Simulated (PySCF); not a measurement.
# CdP (quartet): changing the method, part 2 of 2

Earlier steps stand in the parts before.

**5. Slater, (UKS)**

Run 3 changes functional: none (Hartree–Fock) → slater,; SCF type: UHF → UKS; step after the SCF: tddft → analyze.

The input, input.py:

```python
from pyscf import gto, dft

mol = gto.M(
    atom='Cd 0 0 0; P 0 0 2.342',
    basis='def2-svp',
    ecp={'Cd': 'def2-svp'},
    charge=0,
    spin=3,
    verbose=4,
)
mf = dft.UKS(mol, xc='slater,')
mf.kernel()
mf.mulliken_pop()
mf.dip_moment()
print('orbital energies (hartree):', [e[max(0, n-3):n+3].round(4) for e, n in zip(mf.mo_energy, mol.nelec)])
```

Run with:

```console
OMP_NUM_THREADS=1 python input.py
```

The log of the run:

```text
[... 37 set-up lines left out, the same as in an earlier log ...]
XC functionals = slater,
    P. A. M. Dirac.,  Math. Proc. Cambridge Philos. Soc. 26, 376 (1930)
    F. Bloch.,  Z. Phys. 57, 545 (1929)
[... 11 set-up lines left out, the same as in an earlier log ...]
init E= -491.172746048324
[... the frontier-level lines of each cycle are left out ...]

cycle= 1 E= -502.653938910668  delta_E= -11.5  |g|= 1.71  |ddm|= 3.63
cycle= 2 E= -461.931905316962  delta_E= 40.7  |g|= 5.76  |ddm|= 10.4

cycle= 3 E= -504.626344500886  delta_E= -42.7  |g|= 0.621  |ddm|= 9.52
cycle= 4 E= -504.868103299636  delta_E= -0.242  |g|= 0.0831  |ddm|= 0.93
cycle= 5 E= -504.866317701163  delta_E= 0.00179  |g|= 0.075  |ddm|= 0.264
cycle= 6 E= -504.871953990759  delta_E= -0.00564  |g|= 0.0165  |ddm|= 0.199
cycle= 7 E= -504.872089692024  delta_E= -0.000136  |g|= 0.00499  |ddm|= 0.0226
cycle= 8 E= -504.872110210674  delta_E= -2.05e-05  |g|= 0.000686  |ddm|= 0.0104
cycle= 9 E= -504.872110526751  delta_E= -3.16e-07  |g|= 0.000199  |ddm|= 0.00182
cycle= 10 E= -504.872110567365  delta_E= -4.06e-08  |g|= 2.95e-05  |ddm|= 0.000474
cycle= 11 E= -504.872110568048  delta_E= -6.83e-10  |g|= 2.85e-06  |ddm|= 6.33e-05
Extra cycle  E= -504.872110568048  delta_E= -1.14e-13  |g|= 3.17e-06  |ddm|= 1.35e-05
converged SCF energy = -504.872110568048  <S^2> = 3.7556736  2S+1 = 4.0028358
 ** Mulliken pop       alpha | beta **
pop of  0 Cd 4s       -0.19769 | -0.19522
pop of  0 Cd 5s        0.86671 | 0.86019
pop of  0 Cd 6s        0.33315 | 0.33824
pop of  0 Cd 7s        0.60116 | 0.50716
pop of  0 Cd 8s        0.35396 | 0.14409
pop of  0 Cd 4px       0.99490 | 0.99504
pop of  0 Cd 4py       0.99490 | 0.99504
pop of  0 Cd 4pz       0.99585 | 0.99535
pop of  0 Cd 5px       0.02312 | 0.00545
pop of  0 Cd 5py       0.02312 | 0.00545
pop of  0 Cd 5pz       0.12498 | 0.03913
pop of  0 Cd 6px       0.04938 | 0.00011
pop of  0 Cd 6py       0.04938 | 0.00011
pop of  0 Cd 6pz       0.12199 | 0.01499
pop of  0 Cd 4dxy      0.89178 | 0.89689
pop of  0 Cd 4dyz      0.88890 | 0.88481
pop of  0 Cd 4dz^2     0.88358 | 0.87690
pop of  0 Cd 4dxz      0.88890 | 0.88481
pop of  0 Cd 4dx2-y2    0.89178 | 0.89689
pop of  0 Cd 5dxy      0.10815 | 0.10306
pop of  0 Cd 5dyz      0.11361 | 0.10674
pop of  0 Cd 5dz^2     0.10803 | 0.10542
pop of  0 Cd 5dxz      0.11361 | 0.10674
pop of  0 Cd 5dx2-y2    0.10815 | 0.10306
pop of  0 Cd 4f-3      0.00000 | 0.00000
pop of  0 Cd 4f-2      0.00000 | 0.00000
pop of  0 Cd 4f-1      0.00004 | 0.00000
pop of  0 Cd 4f+0      0.00010 | 0.00005
pop of  0 Cd 4f+1      0.00004 | 0.00000
pop of  0 Cd 4f+2      0.00000 | 0.00000
pop of  0 Cd 4f+3      0.00000 | 0.00000
pop of  1 P 1s        0.99972 | 0.99972
pop of  1 P 2s        0.99092 | 0.99116
pop of  1 P 3s        0.68215 | 0.66930
pop of  1 P 4s        0.30345 | 0.28404
pop of  1 P 2px       0.98798 | 0.98093
pop of  1 P 2py       0.98798 | 0.98093
pop of  1 P 2pz       0.98769 | 0.98384
pop of  1 P 3px       0.35845 | 0.02241
pop of  1 P 3py       0.35845 | 0.02241
pop of  1 P 3pz       0.35019 | 0.16318
pop of  1 P 4px       0.58075 | 0.00304
pop of  1 P 4py       0.58075 | 0.00304
pop of  1 P 4pz       0.48670 | 0.21590
pop of  1 P 3dxy      0.00007 | 0.00005
pop of  1 P 3dyz      0.00287 | 0.00146
pop of  1 P 3dz^2     0.00733 | 0.00657
pop of  1 P 3dxz      0.00287 | 0.00146
pop of  1 P 3dx2-y2    0.00007 | 0.00005
In total            19.00000 | 16.00000
 ** Mulliken atomic charges   ( Nelec_alpha | Nelec_beta ) **
charge of  0Cd =     -0.00211  (    10.33158      9.67053 )
charge of  1P =      0.00211  (     8.66842      6.32947 )
Dipole moment(X, Y, Z, Debye): -0.00000, -0.00000,  0.37550
orbital energies (hartree): [array([-0.2004, -0.2004, -0.1301, -0.0229, -0.0229,  0.0427]), array([-0.4074, -0.3775, -0.2026, -0.1075, -0.1075, -0.0727])]
```

Run time: 1.9 s. Hardware: 1 thread of Arm Neoverse V1, shared host.

The functional (slater,) was meant as a poor choice, so the numbers below may not describe CdP (quartet) as the base run means it. This run: E(SCF) = -504.872111 Eh, 11 cycles, ⟨S²⟩ = 3.756, μ = 0.38 D (reversed against the base).

**6. Population analysis**

Run 4 changes step after the SCF: tddft → analyze.

The input, input.py:

```python
from pyscf import gto, scf

mol = gto.M(
    atom='Cd 0 0 0; P 0 0 2.342',
    basis='def2-svp',
    ecp={'Cd': 'def2-svp'},
    charge=0,
    spin=3,
    verbose=4,
)
mf = scf.UHF(mol)
mf.kernel()
mf.mulliken_pop()
mf.dip_moment()
print('orbital energies (hartree):', [e[max(0, n-3):n+3].round(4) for e, n in zip(mf.mo_energy, mol.nelec)])
```

Run with:

```console
OMP_NUM_THREADS=1 python input.py
```

The log of the run:

```text
[... 36 set-up lines left out, the same as in an earlier log ...]
init E= -492.744361668774
[... the frontier-level lines of each cycle are left out ...]

cycle= 1 E= -506.680952939562  delta_E= -13.9  |g|= 1.14  |ddm|= 2.47
cycle= 2 E= -507.009041691276  delta_E= -0.328  |g|= 0.971  |ddm|= 2.81
cycle= 3 E= -507.408706535846  delta_E= -0.4  |g|= 0.0751  |ddm|= 0.956
cycle= 4 E= -507.417766178595  delta_E= -0.00906  |g|= 0.0274  |ddm|= 0.212
cycle= 5 E= -507.419589452931  delta_E= -0.00182  |g|= 0.0116  |ddm|= 0.108
cycle= 6 E= -507.420002121371  delta_E= -0.000413  |g|= 0.00542  |ddm|= 0.0601
cycle= 7 E= -507.420109897958  delta_E= -0.000108  |g|= 0.00282  |ddm|= 0.0312
cycle= 8 E= -507.420149555292  delta_E= -3.97e-05  |g|= 0.00161  |ddm|= 0.0193
cycle= 9 E= -507.420164670608  delta_E= -1.51e-05  |g|= 0.000507  |ddm|= 0.0157
cycle= 10 E= -507.420165942048  delta_E= -1.27e-06  |g|= 0.000127  |ddm|= 0.00468
cycle= 11 E= -507.420165985396  delta_E= -4.33e-08  |g|= 3.59e-05  |ddm|= 0.000584
cycle= 12 E= -507.4201659887  delta_E= -3.3e-09  |g|= 1.29e-05  |ddm|= 0.000184
cycle= 13 E= -507.420165989037  delta_E= -3.36e-10  |g|= 4.36e-06  |ddm|= 4.75e-05
Extra cycle  E= -507.420165989074  delta_E= -3.74e-11  |g|= 2.38e-06  |ddm|= 1.38e-05
converged SCF energy = -507.420165989074  <S^2> = 3.7766035  2S+1 = 4.0132797
 ** Mulliken pop       alpha | beta **
pop of  0 Cd 4s       -0.18975 | -0.18616
pop of  0 Cd 5s        0.82443 | 0.81384
pop of  0 Cd 6s        0.35979 | 0.36896
pop of  0 Cd 7s        0.48893 | 0.36079
pop of  0 Cd 8s        0.38208 | 0.11820
pop of  0 Cd 4px       0.99212 | 0.99231
pop of  0 Cd 4py       0.99212 | 0.99231
pop of  0 Cd 4pz       0.99516 | 0.99469
pop of  0 Cd 5px       0.01852 | 0.00816
pop of  0 Cd 5py       0.01852 | 0.00816
pop of  0 Cd 5pz       0.13594 | 0.06944
pop of  0 Cd 6px       0.03140 | 0.00002
pop of  0 Cd 6py       0.03140 | 0.00002
pop of  0 Cd 6pz       0.16256 | 0.01191
pop of  0 Cd 4dxy      0.91757 | 0.92163
pop of  0 Cd 4dyz      0.91468 | 0.91602
pop of  0 Cd 4dz^2     0.90801 | 0.90847
pop of  0 Cd 4dxz      0.91468 | 0.91602
pop of  0 Cd 4dx2-y2    0.91757 | 0.92163
pop of  0 Cd 5dxy      0.08239 | 0.07836
pop of  0 Cd 5dyz      0.08823 | 0.08109
pop of  0 Cd 5dz^2     0.08638 | 0.08469
pop of  0 Cd 5dxz      0.08823 | 0.08109
pop of  0 Cd 5dx2-y2    0.08239 | 0.07836
pop of  0 Cd 4f-3      0.00000 | 0.00000
pop of  0 Cd 4f-2      0.00000 | 0.00000
pop of  0 Cd 4f-1      0.00004 | 0.00000
pop of  0 Cd 4f+0      0.00009 | 0.00005
pop of  0 Cd 4f+1      0.00004 | 0.00000
pop of  0 Cd 4f+2      0.00000 | 0.00000
pop of  0 Cd 4f+3      0.00000 | 0.00000
pop of  1 P 1s        0.99979 | 0.99979
pop of  1 P 2s        0.99651 | 0.99635
pop of  1 P 3s        0.62516 | 0.61696
pop of  1 P 4s        0.37064 | 0.31697
pop of  1 P 2px       0.99190 | 0.98517
pop of  1 P 2py       0.99190 | 0.98517
pop of  1 P 2pz       0.99164 | 0.98900
pop of  1 P 3px       0.35154 | 0.01618
pop of  1 P 3py       0.35154 | 0.01618
pop of  1 P 3pz       0.33417 | 0.19472
pop of  1 P 4px       0.60878 | 0.00026
pop of  1 P 4py       0.60878 | 0.00026
pop of  1 P 4pz       0.52220 | 0.33288
pop of  1 P 3dxy      0.00004 | 0.00002
pop of  1 P 3dyz      0.00279 | 0.00079
pop of  1 P 3dz^2     0.00627 | 0.00845
pop of  1 P 3dxz      0.00279 | 0.00079
pop of  1 P 3dx2-y2    0.00004 | 0.00002
In total            19.00000 | 16.00000
 ** Mulliken atomic charges   ( Nelec_alpha | Nelec_beta ) **
charge of  0Cd =      0.21643  (    10.24350      9.54006 )
charge of  1P =     -0.21643  (     8.75650      6.45994 )
Dipole moment(X, Y, Z, Debye):  0.00000, -0.00000, -1.21711
orbital energies (hartree): [array([-0.3723, -0.3723, -0.2618,  0.0496,  0.0496,  0.1203]), array([-0.7555, -0.596 , -0.3222,  0.0233,  0.0233,  0.0263])]
```

Run time: 0.84 s. Hardware: 1 thread of Arm Neoverse V1, shared host.

Outcome: E(SCF) = -507.420166 Eh (no change), 13 cycles, ⟨S²⟩ = 3.777, μ = 1.22 D.

**7. Number of roots 15**

Run 5 changes number of roots: 3 → 15.

The input, input.py:

```python
from pyscf import gto, scf, tdscf

mol = gto.M(
    atom='Cd 0 0 0; P 0 0 2.342',
    basis='def2-svp',
    ecp={'Cd': 'def2-svp'},
    charge=0,
    spin=3,
    verbose=4,
)
mf = scf.UHF(mol)
mf.kernel()
td = tdscf.TDHF(mf)
td.nstates = 15
td.kernel()
td.analyze(verbose=3)
mf.dip_moment()
print('orbital energies (hartree):', [e[max(0, n-3):n+3].round(4) for e, n in zip(mf.mo_energy, mol.nelec)])
```

Run with:

```console
OMP_NUM_THREADS=1 python input.py
```

The log of the run:

```text
[... 36 set-up lines left out, the same as in an earlier log ...]
init E= -492.744361668774
[... the frontier-level lines of each cycle are left out ...]

cycle= 1 E= -506.680952939562  delta_E= -13.9  |g|= 1.14  |ddm|= 2.47
cycle= 2 E= -507.009041691276  delta_E= -0.328  |g|= 0.971  |ddm|= 2.81
cycle= 3 E= -507.408706535846  delta_E= -0.4  |g|= 0.0751  |ddm|= 0.956
cycle= 4 E= -507.417766178595  delta_E= -0.00906  |g|= 0.0274  |ddm|= 0.212
cycle= 5 E= -507.419589452931  delta_E= -0.00182  |g|= 0.0116  |ddm|= 0.108
cycle= 6 E= -507.420002121371  delta_E= -0.000413  |g|= 0.00542  |ddm|= 0.0601
cycle= 7 E= -507.420109897958  delta_E= -0.000108  |g|= 0.00282  |ddm|= 0.0312
cycle= 8 E= -507.420149555292  delta_E= -3.97e-05  |g|= 0.00161  |ddm|= 0.0193
cycle= 9 E= -507.420164670608  delta_E= -1.51e-05  |g|= 0.000507  |ddm|= 0.0157
cycle= 10 E= -507.420165942048  delta_E= -1.27e-06  |g|= 0.000127  |ddm|= 0.00468
cycle= 11 E= -507.420165985396  delta_E= -4.33e-08  |g|= 3.59e-05  |ddm|= 0.000584
cycle= 12 E= -507.4201659887  delta_E= -3.3e-09  |g|= 1.29e-05  |ddm|= 0.000184
cycle= 13 E= -507.420165989037  delta_E= -3.36e-10  |g|= 4.36e-06  |ddm|= 4.75e-05
Extra cycle  E= -507.420165989074  delta_E= -3.74e-11  |g|= 2.38e-06  |ddm|= 1.38e-05
converged SCF energy = -507.420165989074  <S^2> = 3.7766035  2S+1 = 4.0132797

******** <class 'pyscf.tdscf.uhf.TDHF'> for <class 'pyscf.scf.uhf.UHF'> ********
nstates = 15
deg_eia_thresh = 1.000e-03
wfnsym = None
conv_tol = 1e-05
eigh lindep = 1e-12
eigh level_shift = 0
eigh max_cycle = 100

Excitation energies (eV)
[1.99882577 1.99882577 3.16404796 3.16404796 3.65811843 5.51256994
 5.82759325 5.82759325 6.50531061 6.50531061 6.67076626 6.89089435
 7.09442601 7.24094583 7.24094583]

** Excitation energies and oscillator strengths **
Excited State   1:      1.99883 eV    620.29 nm  f=0.0035
Excited State   2:      1.99883 eV    620.29 nm  f=0.0035
Excited State   3:      3.16405 eV    391.85 nm  f=0.0886
Excited State   4:      3.16405 eV    391.85 nm  f=0.0886
Excited State   5:      3.65812 eV    338.93 nm  f=0.0962
Excited State   6:      5.51257 eV    224.91 nm  f=0.3513
Excited State   7:      5.82759 eV    212.75 nm  f=0.0545
Excited State   8:      5.82759 eV    212.75 nm  f=0.0545
Excited State   9:      6.50531 eV    190.59 nm  f=0.0000
Excited State  10:      6.50531 eV    190.59 nm  f=0.0000
Excited State  11:      6.67077 eV    185.86 nm  f=0.0000
Excited State  12:      6.89089 eV    179.92 nm  f=0.0384
Excited State  13:      7.09443 eV    174.76 nm  f=0.5775
Excited State  14:      7.24095 eV    171.23 nm  f=0.2090
Excited State  15:      7.24095 eV    171.23 nm  f=0.2090
Dipole moment(X, Y, Z, Debye):  0.00000, -0.00000, -1.21711
orbital energies (hartree): [array([-0.3723, -0.3723, -0.2618,  0.0496,  0.0496,  0.1203]), array([-0.7555, -0.596 , -0.3222,  0.0233,  0.0233,  0.0263])]
```

Run time: 11 s. Hardware: 1 thread of Arm Neoverse V1, shared host.

Outcome: E(SCF) = -507.420166 Eh (no change), 13 cycles, ⟨S²⟩ = 3.777, μ = 1.22 D, excitations 2.00, 2.00, 3.16, 3.16, 3.66 eV.

Spectrum from the printed roots.

excitation energy (eV) (relative intensity): 2.00 (1), 3.16 (31), 3.66 (17), 5.51 (61), 5.83 (19), 6.89 (7), 7.09 (100), 7.24 (72)

**8. All runs together**

This closing draws on all 2 parts.

```
                        run  E(SCF) (hartree)  from base (eV)  cycles  gap, α spin (eV)  SCF dipole (D)                            after the SCF
                       base       -507.420166               0      13              8.47            1.22                lowest root found 2.00 eV
                        MP2       -507.420166          0.0000      13              8.47            1.22  MP2 correlation -11.747 eV, core frozen
                hse06 (UKS)       -508.771450  not comparable      11              3.77            0.50                                      n/a
slater, (UKS) (poor choice)       -504.872111  not comparable      11              2.92            0.38                                      n/a
        population analysis       -507.420166          0.0000      13              8.47            1.22                                      n/a
         number of roots 15       -507.420166          0.0000      13              8.47            1.22                lowest root found 2.00 eV
```

Wall time on 1 thread of Arm Neoverse V1, shared host, start-up included: base 6.8 s; MP2 1.1 s; hse06 (UKS) 5.6 s; slater, (UKS) (poor choice) 1.9 s; population analysis 0.84 s; number of roots 15 11 s.

Total energies of different functionals can't be compared with each other; differences within one functional can. Rows marked «poor choice» come from settings spoiled on purpose.
